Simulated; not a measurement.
**C₂H₅BOS: geometry optimisation**

Aim: relax C₂H₅BOS at this level.

The runs use an electronic-structure code; RKS PBE0-D4/def2-SVP.

## 1. Where the work starts

SMILES `B1COCS1`, 10 atoms, charge 0, spin multiplicity 1.

Atoms are counted from 1 here; the program's logs count them from 0.

Bond lengths: B1–C2 1.589 Å, B1–S5 1.771 Å, B1–H6 1.210 Å, C2–O3 1.434 Å, C2–H7 1.124 Å, C2–H8 1.110 Å, O3–C4 1.381 Å, C4–S5 1.900 Å, C4–H9 1.118 Å, C4–H10 1.108 Å. Angles: C2–B1–S5 109.5°, C2–B1–H6 127.4°, S5–B1–H6 123.1°, B1–C2–O3 107.9°, B1–C2–H7 108.7°, B1–C2–H8 114.9°, O3–C2–H7 111.3°, O3–C2–H8 107.6°, H7–C2–H8 106.4°, C2–O3–C4 110.8°, O3–C4–S5 108.3°, O3–C4–H9 113.8°, O3–C4–H10 109.9°, S5–C4–H9 104.9°, S5–C4–H10 109.9°, H9–C4–H10 109.9°, B1–S5–C4 89.4°.

As a file:

```xyz
10
charge 0, multiplicity 1
B    -1.35270    0.04044   -0.08026
C    -0.21265   -1.03409    0.18713
O     1.00550   -0.53341   -0.38001
C     1.10428    0.83290   -0.20186
S    -0.61248    1.59786   -0.48219
H    -2.54927   -0.12085    0.00511
H    -0.11396   -1.18732    1.29640
H    -0.40105   -2.03571   -0.25276
H     1.38687    1.13226    0.83727
H     1.82846    1.25682   -0.92583
```

## 2. Relaxation

input.yaml

```yaml
crystal:
  periodic: [false, false, false]
  atoms:
    - { symbol: B, position_ang: [-1.3527, 0.040442, -0.080258] }
    - { symbol: C, position_ang: [-0.212647, -1.034091, 0.187133] }
    - { symbol: O, position_ang: [1.005496, -0.533408, -0.380009] }
    - { symbol: C, position_ang: [1.104276, 0.832901, -0.201855] }
    - { symbol: S, position_ang: [-0.612485, 1.597859, -0.482189] }
    - { symbol: H, position_ang: [-2.549266, -0.120846, 0.005105] }
    - { symbol: H, position_ang: [-0.113956, -1.187324, 1.296398] }
    - { symbol: H, position_ang: [-0.401053, -2.035714, -0.252762] }
    - { symbol: H, position_ang: [1.38687, 1.13226, 0.837265] }
    - { symbol: H, position_ang: [1.828464, 1.25682, -0.925829] }
basis:
  gaussian: { orbitals: def2-SVP }
hamiltonian:
  xc: pbe0
  dispersion: d4
output:
  forces: true
relax:
  f_tol: 0.003
  max_steps: 120
```

Run with:

```sh
> dft run input.yaml --threads 1 --pin off --max-ram 2560MiB --backend cpu --events-out ev --progress --plain --runs-dir out
```

Log, cut to the lines that bear on the results:

```text
Warning: RAYON_NUM_THREADS=1 ignored (pool sized by the plan → 1); use --threads N
[...]
Functional definition: PBE0
[...]
1083 factors; integrals over basis functions are off by at most 4.2e-4 eV
[...]
mean field -15697.93593906 eV, -576.8885053173 hartree, gradient 1.5e-5 eV, S^2 0.000000; 0 other end points of the search recorded, 0 dependent functions left out
[...]
reference -15697.93596317 eV, -576.8885062034 hartree; 23, 23 occupied and 76, 76 virtual orbitals, 1083 factors
relax step   1: F+E_penalty+E_count = -15698.12338754 eV  Δ(F+E_penalty+E_count) = +0.000e0 eV  max|allowed force component| = 4.345e-1 eV/Å  Δτ_max = 0.0000 Å  (27 SCF iters, accepted)
[...]
relax step   7: F+E_penalty+E_count = -15698.14734282 eV  Δ(F+E_penalty+E_count) = -3.050e-5 eV  max|allowed force component| = 3.987e-3 eV/Å  Δτ_max = 0.0047 Å  (22 SCF iters, accepted)
[...]
relax step   8: F+E_penalty+E_count = -15698.14734466 eV  Δ(F+E_penalty+E_count) = -1.836e-6 eV  max|allowed force component| = 1.507e-3 eV/Å  Δτ_max = 0.0011 Å  (20 SCF iters, accepted)
1083 factors; integrals over basis functions are off by at most 4.0e-4 eV
[...]
mean field -15697.95939493 eV, -576.8893673047 hartree, gradient 3.4e-5 eV, S^2 0.000000; 1 other end points of the search recorded, 0 dependent functions left out
[...]
reference -15697.95941898 eV, -576.8893681884 hartree; 23, 23 occupied and 76, 76 virtual orbitals, 1083 factors
Total energy: -15698.14736871 eV, -576.8962752135 hartree
Atom 0 at    -1.345086     0.037560    -0.077808 Å, force     0.000197     0.001078    -0.000192 eV/Å
Atom 1 at    -0.209592    -1.029747     0.189458 Å, force     0.000154    -0.000257     0.000369 eV/Å
Atom 2 at     0.999040    -0.526063    -0.351235 Å, force     0.000703     0.000943     0.000427 eV/Å
Atom 3 at     1.092345     0.835478    -0.198243 Å, force    -0.001507    -0.001378    -0.000345 eV/Å
Atom 4 at    -0.596757     1.582852    -0.476928 Å, force    -0.000687    -0.000658     0.000384 eV/Å
Atom 5 at    -2.534233    -0.120505     0.001538 Å, force    -0.000152     0.000045    -0.000107 eV/Å
Atom 6 at    -0.125138    -1.199272     1.287192 Å, force     0.000185     0.000120    -0.000131 eV/Å
Atom 7 at    -0.398255    -2.015487    -0.263454 Å, force     0.000008     0.000101    -0.000310 eV/Å
Atom 8 at     1.396305     1.141222     0.822674 Å, force     0.000178     0.000032     0.000782 eV/Å
Atom 9 at     1.804371     1.242862    -0.930195 Å, force     0.000920    -0.000026    -0.000878 eV/Å
Dipole moment:     0.067757    -0.048190     0.175005 e Å
```

Wall time 43 s (1 thread of Arm Neoverse V1, shared host); peak memory 0.2 GiB.

Energy and force along the way:

```csv
step,energy from step 1 (eV),largest force component (eV/Å)
1,0.0000,0.4345
2,-0.0195,0.2010
3,-0.0236,0.0493
4,-0.0239,0.0240
5,-0.0238,0.0465
6,-0.0239,0.0066
7,-0.0240,0.0040
8,-0.0240,0.0015
```

Bonds that changed most:

```csv
bond,before (Å),after (Å),change (Å)
C4–S5,1.900,1.868,-0.032
C2–O3,1.434,1.417,-0.017
C2–H7,1.124,1.114,-0.010
C4–H9,1.118,1.108,-0.009
C2–H8,1.110,1.101,-0.009
C4–H10,1.108,1.099,-0.009
B1–C2,1.589,1.581,-0.008
B1–H6,1.210,1.202,-0.008
```

## 3. Outcome

| quantity | value |
| --- | --- |
| energy gained | 0.0240 eV |
| root mean square move | 0.020 Å |
| dipole moment | 0.93 D |

In words: Bond lengths: B1–C2 1.581 Å, B1–S5 1.763 Å, B1–H6 1.202 Å, C2–O3 1.417 Å, C2–H7 1.114 Å, C2–H8 1.101 Å, O3–C4 1.373 Å, C4–S5 1.868 Å, C4–H9 1.108 Å, C4–H10 1.099 Å. Angles: C2–B1–S5 109.0°, C2–B1–H6 127.6°, S5–B1–H6 123.4°, B1–C2–O3 108.0°, B1–C2–H7 108.9°, B1–C2–H8 114.3°, O3–C2–H7 111.4°, O3–C2–H8 107.9°, H7–C2–H8 106.4°, C2–O3–C4 111.6°, O3–C4–S5 108.6°, O3–C4–H9 113.3°, O3–C4–H10 109.7°, S5–C4–H9 106.0°, S5–C4–H10 109.8°, H9–C4–H10 109.5°, B1–S5–C4 90.0°. No frequencies were computed here.
